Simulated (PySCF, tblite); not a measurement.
# C₄H₆O₃: Lewis adducts, part 2 of 2

tblite 0.8.0 and PySCF 2.14.0. Atoms count from 0.

## 10. Single point (C5H9O3−): B3LYP-D3(BJ)/ma-def2-SVP

Geometry: GFN2-xTB.

The job: settings as JSON, then the geometry in Å.

```
{"job": {"kind": "sp", "xc": "B3LYP", "basis": "ma-def2-SVP", "d3": "d3bj", "grid": 2}, "charge": -1, "multiplicity": 1}
C     -2.167748     0.012919     0.169642
O     -1.110377    -0.499786    -0.585122
C      0.095196     0.201299    -0.323545
O      1.125484    -0.226259    -1.184718
C      2.103036    -0.322606    -0.141526
C      0.972144    -0.117977     0.981336
O      1.109354     0.800793     1.872060
H     -1.927818     0.028622     1.237846
H     -2.413636     1.041587    -0.138510
H     -3.029060    -0.633417    -0.007822
H     -0.094830     1.288038    -0.438384
H      2.641105    -1.276009    -0.173449
H      2.810159     0.512120    -0.190452
C      0.594709    -1.541848     1.501121
H      1.444302    -1.948021     2.048551
H     -0.249956    -1.467223     2.183919
H      0.338208    -2.200704     0.673987
```

Output:

```text
coarse grid: 14272 points
cycle   1  E = -420.9197358522  dE =  1.101e+00  |g| = 1.176e+00  |ddm| = 5.796e+00
cycle   2  E = -415.9589817658  dE =  4.961e+00  |g| = 3.265e+00  |ddm| = 1.589e+03
cycle   3  E = -420.9779081524  dE = -5.019e+00  |g| = 1.010e+00  |ddm| = 1.588e+03
cycle   4  E = -421.1941818868  dE = -2.163e-01  |g| = 2.745e-01  |ddm| = 1.958e+00
cycle   5  E = -421.2132664004  dE = -1.908e-02  |g| = 1.420e-01  |ddm| = 2.189e+00
cycle   6  E = -421.2168232587  dE = -3.557e-03  |g| = 4.998e-02  |ddm| = 8.058e-01
cycle   7  E = -421.2173572552  dE = -5.340e-04  |g| = 8.996e-03  |ddm| = 1.186e-01
cycle   8  E = -421.2173751740  dE = -1.792e-05  |g| = 3.966e-03  |ddm| = 2.404e-02
cycle   9  E = -421.2173785306  dE = -3.357e-06  |g| = 7.061e-04  |ddm| = 1.222e-02
final grid: 138016 points
cycle  10  E = -421.3127631168  dE = -4.973e-05  |g| = 6.980e-03  |ddm| = 1.653e-01
cycle  11  E = -421.3127494724  dE =  1.364e-05  |g| = 1.094e-02  |ddm| = 2.700e-02
cycle  12  E = -421.3127730900  dE = -2.362e-05  |g| = 1.294e-03  |ddm| = 2.701e-02
cycle  13  E = -421.3127734228  dE = -3.328e-07  |g| = 2.848e-04  |ddm| = 1.070e-02
cycle  14  E = -421.3127734324  dE = -9.591e-09  |g| = 1.869e-04  |ddm| = 3.870e-03
cycle  15  E = -421.3127734396  dE = -7.244e-09  |g| = 2.522e-05  |ddm| = 1.066e-03
converged SCF energy = -421.3127734396
```

Wall time 41 s (1 thread of Intel Xeon at 2.50GHz, shared host); peak memory 0.62 GiB.

## 11. Single point (CH₃−): B3LYP-D3(BJ)/ma-def2-SVP

Geometry: GFN2-xTB.

The job: settings as JSON, then the geometry in Å.

```
{"job": {"kind": "sp", "xc": "B3LYP", "basis": "ma-def2-SVP", "d3": "d3bj", "grid": 2}, "charge": -1, "multiplicity": 1}
C      0.011892     0.008874     0.369951
H      1.020904    -0.134785    -0.154118
H     -0.622212    -0.813711    -0.114189
H     -0.390116     0.949167    -0.147352
```

Output:

```text
coarse grid: 2952 points
cycle   1  E = -39.6921798781  dE = -1.357e-01  |g| = 5.430e-01  |ddm| = 1.567e+00
cycle   2  E = -39.2735311518  dE =  4.186e-01  |g| = 1.124e+00  |ddm| = 3.901e+00
cycle   3  E = -39.8020294477  dE = -5.285e-01  |g| = 5.008e-02  |ddm| = 3.596e+00
cycle   4  E = -39.8033480927  dE = -1.319e-03  |g| = 8.086e-03  |ddm| = 2.022e-01
cycle   5  E = -39.8033652938  dE = -1.720e-05  |g| = 2.192e-03  |ddm| = 1.362e-02
cycle   6  E = -39.8033667613  dE = -1.467e-06  |g| = 5.454e-04  |ddm| = 3.359e-03
final grid: 27328 points
cycle   7  E = -39.8114146774  dE = -2.918e-06  |g| = 7.255e-04  |ddm| = 6.728e-03
cycle   8  E = -39.8114143121  dE =  3.652e-07  |g| = 1.307e-03  |ddm| = 2.179e-03
cycle   9  E = -39.8114148484  dE = -5.363e-07  |g| = 4.880e-05  |ddm| = 1.486e-03
cycle  10  E = -39.8114148493  dE = -9.071e-10  |g| = 1.108e-05  |ddm| = 1.456e-04
converged SCF energy = -39.8114148493
```

Run time: 0.59 s. Hardware: 1 thread of Intel Xeon at 2.50GHz, shared host; peak memory 0.34 GiB.

## 12. Lewis adducts: B3LYP-D3(BJ)/ma-def2-SVP

This step combines the energies above: geometries from GFN2-xTB, zero-point and thermal terms from GFN2-xTB.

The job: settings as JSON, then the geometry in Å.

```
{"job": {"kind": "la", "atoms": [5], "partners": ["H-", "CH3-"], "level": {"xc": "B3LYP", "basis": "ma-def2-SVP", "d3": "d3bj"}}, "charge": 0, "multiplicity": 1}
C     -2.133277    -0.071061     0.159482
O     -0.969419    -0.545844    -0.482440
C      0.117449     0.313010    -0.376556
O      1.198556    -0.108103    -1.190068
C      2.076736    -0.339736    -0.080276
C      1.000551     0.132277     0.868399
O      0.875490     0.272247     2.044947
H     -1.978069     0.037141     1.237455
H     -2.446612     0.892862    -0.258023
H     -2.899178    -0.820039    -0.027282
H     -0.179540     1.357646    -0.586682
H      2.348822    -1.393964     0.022426
H      2.979715     0.274537    -0.124021
```

Output (the driver's rows laid out field by field):

```text
Lewis adducts, B3LYP-D3(BJ)/ma-def2-SVP // GFN2-xTB

row 1
  formula                 C4H7O3
  charge                  -1
  multiplicity            1
  smiles                  CO[C@@H]1OC[C@H]1[O-]
  kept                    yes
  pieces                  1
  point_group             C1
  partner                 H-
  start_atom              5
  bound_to                5 C 1.141
  nearest                 5 C 1.141
  parent_bonds_kept       yes
  electronic              228.69
  enthalpy                210.24
  free_energy             177.6
  partner_charge          -0.0

row 2
  formula                 C5H9O3
  charge                  -1
  multiplicity            1
  smiles                  CO[C@@H]1OC[C@@]1(C)[O-]
  kept                    yes
  pieces                  1
  point_group             C1
  partner                 CH3-
  start_atom              5
  bound_to                5 C 1.562
  nearest                 5 C 1.562
  parent_bonds_kept       yes
  electronic              297.97
  enthalpy                276.2
  free_energy             226.4
  partner_charge          -0.117
```

It took 2.1 min on 1 thread of Intel Xeon at 2.50GHz, shared host; peak memory 0.34 GiB.

Some single points behind these values are not shown above.

Energy given off on binding (kJ/mol, gas phase, 298 K for the thermal columns):

```csv
partner,nearest atom,electronic,enthalpy,free energy
H-,"C5, 1.14 Å",228.7,210.2,177.6
CH3-,"C5, 1.56 Å",298.0,276.2,226.4
```

## 13. Summary of results

This closing draws on all 2 parts.

| quantity | value |
| --- | --- |
| strongest single infrared mode (GFN2-xTB) | 1888 cm⁻¹, 382 km/mol |
| zero-point energy (GFN2-xTB) | 60.4 kcal/mol |
| surface potential, least and greatest | -1.48 V and 1.43 V |
| binding enthalpy (−ΔH), H- (B3LYP-D3(BJ)/ma-def2-SVP) | 210.2 kJ/mol |
| binding enthalpy (−ΔH), CH3- (B3LYP-D3(BJ)/ma-def2-SVP) | 276.2 kJ/mol |

In words: All 33 modes are real, so the xTB geometry is a minimum. The strongest single mode, at 1888 cm⁻¹, moves mainly C5 and O6. Unscaled tight-binding wavenumbers are off by several per cent, some by more. Its intensities can rank the bands wrongly. At B3LYP/ma-def2-SVP, counted by nearest atom on the grid, the HOMO lies on O1, O6 about 28 % each; C2, C4, C5 about 9 % each, the LUMO on C5 45 %; O6 30 %. At B3LYP-D3(BJ)/ma-def2-SVP the binding enthalpy (−ΔH) runs from 210.2 kJ/mol (H-) to 276.2 kJ/mol (CH3-).
